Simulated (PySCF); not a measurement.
# CH8BFSi2 (SMILES FB([SiH3])C[SiH3]): levels of theory compared

Aim: a comparison of 4 runs (HF/3-21G, HF/def2-SVP, PBE0/def2-SVP, B3LYP/aug-cc-pVDZ) of CH8BFSi2. 

The calculation is run with PySCF 2.14.0.

**1. The system as given**

The species is CH8BFSi2 (13 atoms), meant as a singlet with charge 0. As SMILES, `FB([SiH3])C[SiH3]`. The coordinates come from a PBE0-D4/def2-TZVP relaxation. This is one conformer, not always the lowest.

Bond lengths: F1–B2 1.335 Å, B2–Si3 2.042 Å, B2–C4 1.545 Å, C4–Si5 1.890 Å, Si3–H6 1.490 Å, Si3–H7 1.489 Å, Si3–H8 1.490 Å, C4–H9 1.094 Å, C4–H10 1.095 Å, Si5–H11 1.485 Å, Si5–H12 1.486 Å, Si5–H13 1.487 Å. Some angles: F1–B2–Si3 116.8°, F1–B2–C4 118.3°, Si3–B2–C4 124.8°, B2–C4–Si5 109.3°, B2–Si3–H6 110.0°, B2–Si3–H7 111.5°, B2–Si3–H8 110.7°, B2–C4–H9 112.1°, B2–C4–H10 112.9°, Si5–C4–H9 105.0°.

**2. Energy and forces at HF/3-21G (run 1)**

Input file input.py:

```python
from pyscf import gto, scf

mol = gto.M(
    atom='''
F     -2.069600     0.020500     0.884500
B     -0.783600     0.290500     0.651200
Si     0.547000    -0.231900     2.109800
C     -0.400200     0.913200    -0.709800
Si     0.101700    -0.460800    -1.907100
H      0.242900     0.508700     3.366700
H      1.946200     0.083900     1.710200
H      0.460500    -1.689300     2.405500
H      0.480200     1.558800    -0.634400
H     -1.226700     1.460300    -1.175000
H     -1.046200    -1.368000    -2.163100
H      0.549300     0.135200    -3.192100
H      1.218700    -1.255800    -1.331700
''',
    max_memory=1860,
    verbose=4,
    basis='3-21g',
)

mf = scf.RHF(mol)
mf.conv_tol = 1e-10
mf.kernel()
if not mf.converged:
    mf = mf.newton().run(mf.mo_coeff, mf.mo_occ)

energy = mf.e_tot
print('Final energy', energy)
grad = mf.nuc_grad_method().kernel()
mf.analyze()
```

The run is started by

```console
$ OMP_NUM_THREADS=1 python input.py
```

What it wrote:

```text
PySCF version 2.14.0

[... 85 lines left out ...]
Two-electron Coulomb Energy =          604.752763833069253
[... 15 lines left out ...]
MO #13  energy= -4.18616211718768  occ= 2
[... 13 lines left out ...]
MO #27  energy= -0.463994339230108 occ= 2
[... 13 lines left out ...]
MO #41  energy= 0.437235054121165  occ= 0
[... 13 lines left out ...]
MO #55  energy= 1.23221467729905   occ= 0
[... 13 lines left out ...]
MO #69  energy= 4.05871752749696   occ= 0
[... 85 lines left out ...]
Dipole moment(X, Y, Z, Debye):  0.65697,  0.85840, -1.06194
```

Wall time 5.1 s (1 thread of Intel Xeon at 2.70GHz, shared host); peak memory 0.14 GiB.

**3. Energy and forces at HF/def2-SVP (run 2)**

Input file input.py:

```python
import pyscf.grad
from pyscf import gto

molecule = gto.M(
    atom='''
F     -3.910977     0.038739     1.671463
B     -1.480789     0.548965     1.230590
Si     1.033680    -0.438227     3.986944
C     -0.756268     1.725698    -1.341328
Si     0.192185    -0.870786    -3.603897
H      0.459014     0.961304     6.362141
H      3.677785     0.158548     3.231810
H      0.870219    -3.192314     4.545736
H      0.907446     2.945705    -1.198842
H     -2.318127     2.759567    -2.220428
H     -1.977031    -2.585145    -4.087667
H      1.038027     0.255491    -6.032195
H      2.303009    -2.373118    -2.516548
''',
    max_memory=1860,
    basis='def2-svp',
    spin=0,
    unit='bohr',
    verbose=4,
)

mf = molecule.RHF()
mf.conv_tol = 1e-10
mf.kernel()
if not mf.converged:
    mf = mf.newton().run(mf.mo_coeff, mf.mo_occ)

e_tot = mf.e_tot
print(f'total energy: {e_tot:.8f} hartree')
grad = mf.Gradients().kernel()
dip = mf.dip_moment()
pop, q = mf.mulliken_pop()
```

The run is started by

```console
$ OMP_NUM_THREADS=1 python input.py
```

What it wrote:

```text
PySCF version 2.14.0

[... 69 lines left out ...]
converged SCF energy = -744.253865945506
total energy: -744.25386595 hartree
[... 11 lines left out ...]
Dipole moment(X, Y, Z, Debye):  0.62524,  0.96147, -1.03497
[... 132 lines left out ...]
charge of   12H =     -0.13328
```

Wall time 19 s (1 thread of Intel Xeon at 2.70GHz, shared host); peak memory 0.3 GiB.

Run 3 isn't shown in full; the table further down has it.

**4. Energy and gradient at B3LYP/aug-cc-pVDZ (run 4)**

Input file input.py:

```python
from pyscf import gto, dft

mol = gto.M(
    atom=[
    ('F', (-2.069600, 0.020500, 0.884500)),
    ('B', (-0.783600, 0.290500, 0.651200)),
    ('Si', (0.547000, -0.231900, 2.109800)),
    ('C', (-0.400200, 0.913200, -0.709800)),
    ('Si', (0.101700, -0.460800, -1.907100)),
    ('H', (0.242900, 0.508700, 3.366700)),
    ('H', (1.946200, 0.083900, 1.710200)),
    ('H', (0.460500, -1.689300, 2.405500)),
    ('H', (0.480200, 1.558800, -0.634400)),
    ('H', (-1.226700, 1.460300, -1.175000)),
    ('H', (-1.046200, -1.368000, -2.163100)),
    ('H', (0.549300, 0.135200, -3.192100)),
    ('H', (1.218700, -1.255800, -1.331700)),
],
    max_memory=1860,
    basis='aug-cc-pvdz',
    verbose=4,
    charge=0,
)

ks = dft.RKS(mol, xc='b3lyp')
ks.grids.level = 5
ks.conv_tol = 1e-10
ks.kernel()
if not ks.converged:
    ks = ks.newton().run(ks.mo_coeff, ks.mo_occ)

e_final = ks.e_tot
print('E(%s) = %.9f' % ('B3LYP', e_final))
grad = ks.nuc_grad_method().kernel()
ks.analyze()
```

The run is started by

```console
$ OMP_NUM_THREADS=1 python input.py
```

What it wrote:

```text
PySCF version 2.14.0

[... 128 lines left out ...]
MO #25  energy= -0.348866790235268 occ= 2
[... 33 lines left out ...]
MO #59  energy= 0.136973128228859  occ= 0
[... 33 lines left out ...]
MO #93  energy= 0.431222205235046  occ= 0
[... 33 lines left out ...]
MO #127 energy= 0.818107605346734  occ= 0
[... 33 lines left out ...]
MO #161 energy= 1.6780644920322    occ= 0
[... 33 lines left out ...]
MO #195 energy= 4.65977957875959   occ= 0
[... 211 lines left out ...]
Dipole moment(X, Y, Z, Debye):  0.55493,  0.88979, -1.01419
```

Run time: 2.7 min. Hardware: 1 thread of Intel Xeon at 2.70GHz, shared host; peak memory 3 GiB.

**5. The series**

| run | level | integration grid | energy (Eh) | dipole moment (D) | HOMO energy (eV) | LUMO energy (eV) | wall time |
| --- | --- | --- | --- | --- | --- | --- | --- |
| 1 | HF/3-21G | – | -740.589740 | 1.52 | -11.01 | 2.57 | 5.1 s |
| 2 | HF/def2-SVP | – | -744.253866 | 1.54 | -11.15 | 2.30 | 19 s |
| 3 | PBE0/def2-SVP | 5 | -745.901240 | 1.47 | -7.97 | -1.27 | 56 s |
| 4 | B3LYP/aug-cc-pVDZ | 5 | -746.698306 | 1.46 | -7.80 | -1.56 | 2.7 min |

**6. Outcome**

```
                       quantity          value
            run 4: total energy  -746.69831 Eh
           run 4: dipole moment         1.46 D
             run 4: HOMO energy       -7.80 eV
             run 4: LUMO energy       -1.56 eV
           run 4: HOMO–LUMO gap        6.24 eV
run 4: largest force on an atom     0.951 eV/Å
```

What this shows: The dipole moment (its size) runs from 1.46 D (B3LYP/aug-cc-pVDZ) to 1.54 D (HF/def2-SVP). The two ends differ in method and basis. The HOMO–LUMO gap runs from 6.24 eV (B3LYP/aug-cc-pVDZ) to 13.58 eV (HF/3-21G). Totals of different functionals can't be ranked against each other. All runs together took 4.1 min, the longest 2.7 min.
